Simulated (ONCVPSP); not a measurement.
**Pseudopotential generation for selenium: ONCV, PBE**

Task: generate the file, and judge it by its errors in other configurations, its logarithmic derivatives, its ghosts and its cutoff.

Program: ONCVPSP 4.0.1. Reference atom: PBE, scalar-relativistic, spherical and spin-unpolarised. All values are calculated.

### 1 The design

The settings as typed:

```
element                 : selenium (Se, Z = 34)
type                    : optimised norm-conserving Vanderbilt (ONCV)
frozen core             : [Ar] 3d10
valence charge          : 6
reference configuration : 4s2 4p4
partial waves           : 4s: rc 1.30 bohr, ncon 4, nbas 8, qcut 6.3 1/bohr, local; 4p: rc 2.00 bohr, ncon 4, nbas 7, qcut 4.9 1/bohr, 2 projectors, debl 3.3 Ha; d scattering state at 0.11 Ha: rc 2.00 bohr, ncon 4, nbas 7, qcut 4 1/bohr, 2 projectors, debl 1.4 Ha
local potential         : the s channel
core correction         : polynomial model core, fcfact 0.3
```

The nodes and maxima of the atom's own shells, from an earlier all-electron run, set the scale for the radii.

All-electron outer shells of the reference configuration (PBE, scalar-relativistic, ld1.x):

```tsv
shell	level (eV)	outermost node (bohr)	outermost maximum (bohr)
3p	-152.98	0.21	0.50
3d	-53.12	–	0.45
4s	-17.29	0.70	1.51
4p	-6.51	0.74	1.82
```

### 2 Generation

Contents of Se.dat:

```
# ATOM AND REFERENCE CONFIGURATION
# atsym  z   nc   nv     iexc    psfile
  Se 34.00    6    2        4      upf
#
#   n    l    f
    1    0    2.00
    2    0    2.00
    2    1    6.00
    3    0    2.00
    3    1    6.00
    3    2   10.00
    4    0    2.00
    4    1    4.00
#
# PSEUDOPOTENTIAL AND OPTIMIZATION
# lmax
    2
#
#   l,   rc,      ep,       ncon, nbas, qcut
    0    1.30    0.00    4    8    6.30
    1    2.00    0.00    4    7    4.90
    2    2.00    0.11    4    7    4.00
#
# LOCAL POTENTIAL
# lloc, lpopt,  rc(5),   dvloc0
    0    5    1.30    0.00
#
# VANDERBILT-KLEINMAN-BYLANDER PROJECTORs
# l, nproj, debl
    0    0    0.40
    1    2    3.30
    2    2    1.40
#
# MODEL CORE CHARGE
# icmod, fcfact, rcfact
    1    0.30    0.00
#
# LOG DERIVATIVE ANALYSIS
# epsh1, epsh2, depsh
   -2.00    5.00    0.02
#
# OUTPUT GRID
# rlmax, drl
    6.00    0.01
#
# TEST CONFIGURATIONS
# ncnf
    4
# nvcnf
#   n    l    f
    2
    4    0    2.00
    4    1    3.00
#
    2
    4    0    2.00
    4    1    2.00
#
    2
    4    0    2.00
    4    1    1.00
#
    2
    4    0    2.00
    4    1    3.50
#
```

The run is started by

```
$ oncvpsp.x < Se.dat > Se.out
```

The output, Se.out (without the consistency checks and plot data):

```text
ONCVPSP  (Optimized Norm-Conservinng Vanderbilt PSeudopotential)
scalar-relativistic version 4.0.1

#   n    l    f        energy (Ha)
    1    0    2.00    -4.5955541E+02
    2    0    2.00    -5.9063462E+01
    2    1    6.00    -5.1949331E+01
    3    0    2.00    -7.8464607E+00
    3    1    6.00    -5.6219110E+00
    3    2   10.00    -1.9523039E+00
    4    0    2.00    -6.3530042E-01
    4    1    4.00    -2.3929200E-01

Reference configufation results
  iterations    24
  all-electron total energy (Ha)   -2.42996348D+03

Begin loop to  construct optimized pseudo wave functions
and semi-local pseudopoentials for all angular momenta

Calculating optimized projector #   1

 for l=   0

    Fraction of norm inside rc  0.222209
    Optimizing pswf for qcut=   6.31 a_B^-1,  ecut=  19.93 Ha
    Residual kinetic energy error=  5.13D-04 Ha

    Energy error per electron        Cutoff
         Ha          eV             Ha
         0.01000     0.27211        7.86
         0.00100     0.02721       11.97
         0.00010     0.00272       91.34
         0.00001     0.00027      112.19

   Wellstate for l =  1  n =  6
     eigenvalue =   3.0607
     asymptotic potential =   3.5607
     half-point radius =  3.3339

Calculating optimized projector #   1

 for l=   1

    Fraction of norm inside rc  0.434523
    Optimizing pswf for qcut=   4.90 a_B^-1,  ecut=  12.01 Ha
    Residual kinetic energy error=  9.51D-05 Ha

    Energy error per electron        Cutoff
         Ha          eV             Ha
         0.01000     0.27211        2.86
         0.00100     0.02721        8.38
         0.00010     0.00272       12.04
         0.00001     0.00027       32.74

Calculating optimized projector #   2

 for l=   1

    Fraction of norm inside rc  0.151325
    Optimizing pswf for qcut=   4.90 a_B^-1,  ecut=  12.01 Ha
    Residual kinetic energy error=  1.44D-03 Ha

    Energy error per electron        Cutoff
         Ha          eV             Ha
         0.01000     0.27211        9.44
         0.00100     0.02721       12.54
         0.00010     0.00272       39.14
         0.00001     0.00027       48.41

   Wellstate for l =  2  n =  4
     eigenvalue =   0.1100
     asymptotic potential =   0.6100
     half-point radius = 11.6218

   Wellstate for l =  2  n =  5
     eigenvalue =   1.5100
     asymptotic potential =   2.0100
     half-point radius =  3.6968

Calculating optimized projector #   1

 for l=   2

    Fraction of norm inside rc  0.031853
    Optimizing pswf for qcut=   4.00 a_B^-1,  ecut=   8.00 Ha
    Residual kinetic energy error=  1.69D-04 Ha

    Energy error per electron        Cutoff
         Ha          eV             Ha
         0.01000     0.27211        1.84
         0.00100     0.02721        4.43
         0.00010     0.00272        9.81
         0.00001     0.00027       38.72

Calculating optimized projector #   2

 for l=   2

    Fraction of norm inside rc  0.277942
    Optimizing pswf for qcut=   4.00 a_B^-1,  ecut=   8.00 Ha
    Residual kinetic energy error=  3.15D-02 Ha

    Energy error per electron        Cutoff
         Ha          eV             Ha
         0.01000     0.27211       14.92
         0.00100     0.02721       51.75
         0.00010     0.00272       60.60
         0.00001     0.00027       79.51

Construct Vanderbilt / Kleinmman-Bylander projectors

B matrix Hermiticity error, ll=   1
   1   2   -1.9327E-04

  Orthonormal projector coefficients -9.4879E+00  1.4961E+00

B matrix Hermiticity error, ll=   2
   1   2    2.8090E-05

  Orthonormal projector coefficients -1.7347E+01  1.2904E+00

Model core correction analysis
  based on d2Exc/dn_idn_j

d2excae - all-electron derivatives

   -2.490313D-02   -1.553724D-02
   -1.661546D-02   -1.094567D-02

d2excps - pseudofunction derivatives with no core correction

   -3.189404D-02   -1.869444D-02
   -1.983247D-02   -1.219817D-02

rms 2nd derivative error    4.205906E-03

Polynomial model core charge

d2excps - pseudofunction derivatives with core correction

   -2.544258D-02   -1.573520D-02
   -1.681370D-02   -1.095208D-02

rms 2nd derivative error    3.039464E-04

Pseudoatom total energy   -9.420722

Diagnostic tests using Vanderbilt-Kleinman-Bylander pseudopotentials
  1 or more projectors used as specified by nproj input data

   l    rcore       rmatch      e in        delta e   norm test  slope test

   0   1.3003084   1.3397886  -0.6353004  -0.0000021   1.0000032   0.9999919

   1   2.0003270   2.0610612  -0.2392920  -0.0000014   1.0000102   1.0000202
   1   2.0003270   2.0610612   3.0607080   0.0000541   1.0000943   1.0000943

   2   2.0003270   2.0610612   0.1100000  -0.0000183   0.9978681   0.9978681
   2   2.0003270   2.0610612   1.5100000   0.0000081   1.0000232   1.0000232

 Testing for bound ghosts
   n   l    E NL Schr. Eq   E Basis Diag.   E Cutoff

   2   1       -0.239293       -0.235102     55.28

 Testing for highly-localized positive-energy ghosts
       l    <radius>/rc     E Basis Diag.   E Cutoff

       2        0.508837        0.239406     63.77  WARNING - GHOST(+)

Test configuration 0

   n   l     f        eae           eps        diff
   1   0  2.0000 -459.55540933
   2   0  2.0000  -59.06346228
   2   1  6.0000  -51.94933099
   3   0  2.0000   -7.84646070
   3   1  6.0000   -5.62191104
   3   2 10.0000   -1.95230395
   4   0  2.0000   -0.63530042   -0.63530252   -2.10D-06
   4   1  4.0000   -0.23929200   -0.23929344   -1.44D-06

    Total energies and differences
      AE_ref= -2.42996348D+03  AE_tst= -2.42996348D+03  dif=  0.00D+00
      PS_ref= -9.42072165D+00  PS_tst= -9.42072165D+00  dif=  3.02D-14
      PSP excitation error= -3.02D-14

Test configuration 1

   n   l     f        eae           eps        diff
   1   0  2.0000 -459.94626711
   2   0  2.0000  -59.45124352
   2   1  6.0000  -52.33751397
   3   0  2.0000   -8.23244357
   3   1  6.0000   -6.00783338
   3   2 10.0000   -2.33760164
   4   0  2.0000   -0.98705246   -0.98732945   -2.77D-04
   4   1  3.0000   -0.56618812   -0.56635235   -1.64D-04

    Total energies and differences
      AE_ref= -2.42996348D+03  AE_tst= -2.42956493D+03  dif=  3.99D-01
      PS_ref= -9.42072165D+00  PS_tst= -9.02205200D+00  dif=  3.99D-01
      PSP excitation error= -1.20D-04

Test configuration 2

   n   l     f        eae           eps        diff
   1   0  2.0000 -460.40626776
   2   0  2.0000  -59.90500246
   2   1  6.0000  -52.79205652
   3   0  2.0000   -8.68249154
   3   1  6.0000   -6.45771085
   3   2 10.0000   -2.78616712
   4   0  2.0000   -1.38307407   -1.38425165   -1.18D-03
   4   1  2.0000   -0.93578866   -0.93661178   -8.23D-04

    Total energies and differences
      AE_ref= -2.42996348D+03  AE_tst= -2.42881713D+03  dif=  1.15D+00
      PS_ref= -9.42072165D+00  PS_tst= -8.27370578D+00  dif=  1.15D+00
      PSP excitation error= -6.73D-04

Test configuration 3

   n   l     f        eae           eps        diff
   1   0  2.0000 -460.92534538
   2   0  2.0000  -60.41417354
   2   1  6.0000  -53.30244946
   3   0  2.0000   -9.18567668
   3   1  6.0000   -6.96057891
   3   2 10.0000   -3.28692252
   4   0  2.0000   -1.81255605   -1.81569346   -3.14D-03
   4   1  1.0000   -1.33821102   -1.34062053   -2.41D-03

    Total energies and differences
      AE_ref= -2.42996348D+03  AE_tst= -2.42768273D+03  dif=  2.28D+00
      PS_ref= -9.42072165D+00  PS_tst= -7.13760766D+00  dif=  2.28D+00
      PSP excitation error= -2.37D-03

Test configuration 4

   n   l     f        eae           eps        diff
   1   0  2.0000 -459.74127619
   2   0  2.0000  -59.24815080
   2   1  6.0000  -52.13417662
   3   0  2.0000   -8.03046385
   3   1  6.0000   -5.80589545
   3   2 10.0000   -2.13605401
   4   0  2.0000   -0.80469483   -0.80478054   -8.57D-05
   4   1  3.5000   -0.39655699   -0.39660093   -4.39D-05

    Total energies and differences
      AE_ref= -2.42996348D+03  AE_tst= -2.42980510D+03  dif=  1.58D-01
      PS_ref= -9.42072165D+00  PS_tst= -9.26231373D+00  dif=  1.58D-01
      PSP excitation error= -3.41D-05
```

Wall time 4.9 s (1 thread, shared host).

Partial waves on a coarse radial grid (AE all-electron, PS pseudo):

| r (bohr) | 4p AE | 4p PS |
| --- | --- | --- |
| 0.100 | 0.1888 | 0.0045 |
| 0.200 | 0.0209 | 0.0179 |
| 0.300 | -0.2051 | 0.0406 |
| 0.400 | -0.3062 | 0.0724 |
| 0.500 | -0.2843 | 0.1131 |
| 0.600 | -0.1865 | 0.1616 |
| 0.700 | -0.0541 | 0.2168 |
| 0.800 | 0.0861 | 0.2768 |
| 0.900 | 0.2189 | 0.3399 |
| 1.000 | 0.3369 | 0.4040 |
| 1.100 | 0.4372 | 0.4671 |
| 1.200 | 0.5193 | 0.5270 |
| 1.300 | 0.5844 | 0.5812 |
| 1.400 | 0.6339 | 0.6276 |
| 1.500 | 0.6697 | 0.6642 |
| 1.600 | 0.6932 | 0.6900 |
| 1.700 | 0.7065 | 0.7052 |
| 1.800 | 0.7110 | 0.7107 |
| 1.900 | 0.7083 | 0.7083 |
| 2.000 | 0.6998 | 0.6998 |
| 2.100 | 0.6865 | 0.6865 |
| 2.200 | 0.6696 | 0.6696 |
| 2.300 | 0.6499 | 0.6498 |
| 2.400 | 0.6280 | 0.6280 |
| 2.500 | 0.6047 | 0.6047 |
| 2.600 | 0.5805 | 0.5805 |

Densities times 4π (e/bohr³); a dash where the program caps the true core:

| r (bohr) | pseudo valence | true core | model core |
| --- | --- | --- | --- |
| 0.100 | 0.03183 | – | 14.94 |
| 0.300 | 0.145 | – | 14.59 |
| 0.500 | 0.386 | – | 13.02 |
| 0.700 | 0.7649 | – | 9.978 |
| 0.900 | 1.164 | 12.67 | 6.244 |
| 1.100 | 1.456 | 3.695 | 3.028 |
| 1.300 | 1.549 | 1.13 | 1.117 |
| 1.500 | 1.406 | 0.3661 | 0.3661 |
| 1.700 | 1.145 | 0.1246 | 0.1246 |
| 1.900 | 0.8689 | 0.04414 | 0.04414 |
| 2.100 | 0.6325 | 0.0161 | 0.0161 |
| 2.300 | 0.4498 | 0.006007 | 0.006007 |
| 2.500 | 0.3155 | 0.002281 | 0.002281 |

### 3 Transferability, from the output's test configurations

Energies count from the reference configuration 4s2 4p4; the error is all-electron less pseudo.

| valence configuration | charge | ΔE all-electron (eV) | error AE − PS (meV) |
| --- | --- | --- | --- |
| 4s2 4p3 | +1 | 10.845 | -3.3 |
| 4s2 4p2 | +2 | 31.194 | -18 |
| 4s2 4p1 | +3 | 62.062 | -64 |
| 4s2 4p3.5 | +0.5 | 4.310 | -0.9 |

### 4 Logarithmic derivatives

Taken from the files of the generation run. The phase is arctan(r·R′/R) of the radial function R, unwrapped, with energies in Ha. A pole is an energy at which the radial function vanishes at the test radius. The pseudo phase is shifted by a multiple of π to meet the all-electron one at the reference energy. Levels narrower than the energy grid can be missing from the poles. The last column is the largest difference on the grid between −0.5 and +0.5 Ha.

```tsv
channel	radius (bohr)	reference (Ha)	poles AE	poles PS	window around the reference with phases within 0.05 rad (Ha)	largest difference near zero (rad)
s	1.32	-0.64	none	4.32	below 4.1	0.010
p	2.02	-0.24	1.15	1.15	the whole range	0.000
d	2.02	0.11	-1.93, 2.51	0.19, 2.56	-1.7 to 0.2	3.131
```

Phases (rad) along the scan:

| E (Ha) | d AE | d PS | p AE | p PS |
| --- | --- | --- | --- | --- |
| -1.98 | -0.129 | -1.886 | 1.146 | 1.144 |
| -1.62 | -1.881 | -1.925 | 1.045 | 1.043 |
| -1.26 | -1.955 | -1.978 | 0.857 | 0.855 |
| -0.90 | -2.042 | -2.059 | 0.442 | 0.439 |
| -0.54 | -2.181 | -2.194 | -0.375 | -0.375 |
| -0.18 | -2.442 | -2.449 | -1.007 | -1.007 |
| 0.18 | -2.986 | -3.000 | -1.288 | -1.288 |
| 0.54 | -3.737 | -6.869 | -1.431 | -1.432 |
| 0.90 | -4.196 | -7.334 | -1.522 | -1.522 |
| 1.26 | -4.419 | -7.560 | -1.589 | -1.590 |
| 1.62 | -4.543 | -7.684 | -1.649 | -1.650 |
| 1.98 | -4.625 | -7.765 | -1.711 | -1.712 |
| 2.34 | -4.687 | -7.824 | -1.786 | -1.787 |
| 2.70 | -4.740 | -7.872 | -1.896 | -1.896 |
| 3.06 | -4.792 | -7.914 | -2.096 | -2.096 |
| 3.42 | -4.851 | -7.955 | -2.577 | -2.581 |
| 3.78 | -4.928 | -7.999 | -3.533 | -3.561 |
| 4.14 | -5.054 | -8.049 | -4.119 | -4.149 |
| 4.50 | -5.325 | -8.113 | -4.350 | -4.380 |
| 4.86 | -6.097 | -8.200 | -4.465 | -4.497 |

### 5 Plane-wave cutoff and ghosts

From the same output: the cutoffs (Ha) at which the residual kinetic energy of the hardest occupied pseudo-wave falls to 1 and 0.1 mHa per electron are 12 Ha and 91 Ha.

The program's own ghost test: no bound ghost flagged; GHOST(+) flagged for d at 6.5 eV.

Cutoff (Ha) at which the first wave of each channel reaches a given error (Ha per electron):

| error | s | p | d |
| --- | --- | --- | --- |
| 1.0e-02 | 7.9 | 2.9 | 1.8 |
| 3.2e-03 | 9.5 | 4.3 | 2.9 |
| 1.0e-03 | 12.0 | 8.4 | 4.4 |
| 3.2e-04 | 36.1 | 10.3 | 6.5 |
| 1.0e-04 | 91.3 | 12.0 | 9.8 |
| 3.2e-05 | 102.5 | 20.7 | 32.2 |
| 1.0e-05 | 112.2 | 32.7 | 38.7 |

### 6 Summary of results

```
                                                quantity                 value
  cutoffs for 1 and 0.1 mHa per electron, occupied waves       12 Ha and 91 Ha
                                            bound ghosts            none found
                                          GHOST(+) flags             d at 7 eV
                            largest test error (AE − PS)  -64 meV, for 4s2 4p1
largest phase difference near zero energy, channels read             3.131 rad
 rms error of d²Exc/dn², without and with the model core     4.21 and 0.30 mHa
```

What this shows: By total energies transferability is fair: the largest error is 64 meV on 62.1 eV, for 4s2 4p1. That test lies far up in energy; among those under 40 eV, nearer to bonding, the largest error is 18 meV. The potential is soft on the atom at that tolerance: the looser tolerance needs 12 Ha. The tighter tolerance needs 91 Ha, and converged work needs a cutoff nearer that. At the looser tolerance the 4s wave is the slowest; 4p needs 8 Ha. The program's ghost test flags no bound state. Of the channels read, d scatters worst near zero energy, by up to 3.13 rad. A step near π is an extra or missing state, not a misfit of shape. The pseudo curves have a pole with no partner nearby in the atom's: d at 0.19 Ha. At positive energy that is a spurious or a displaced resonance. The program also flags highly localised states, GHOST(+) (d).
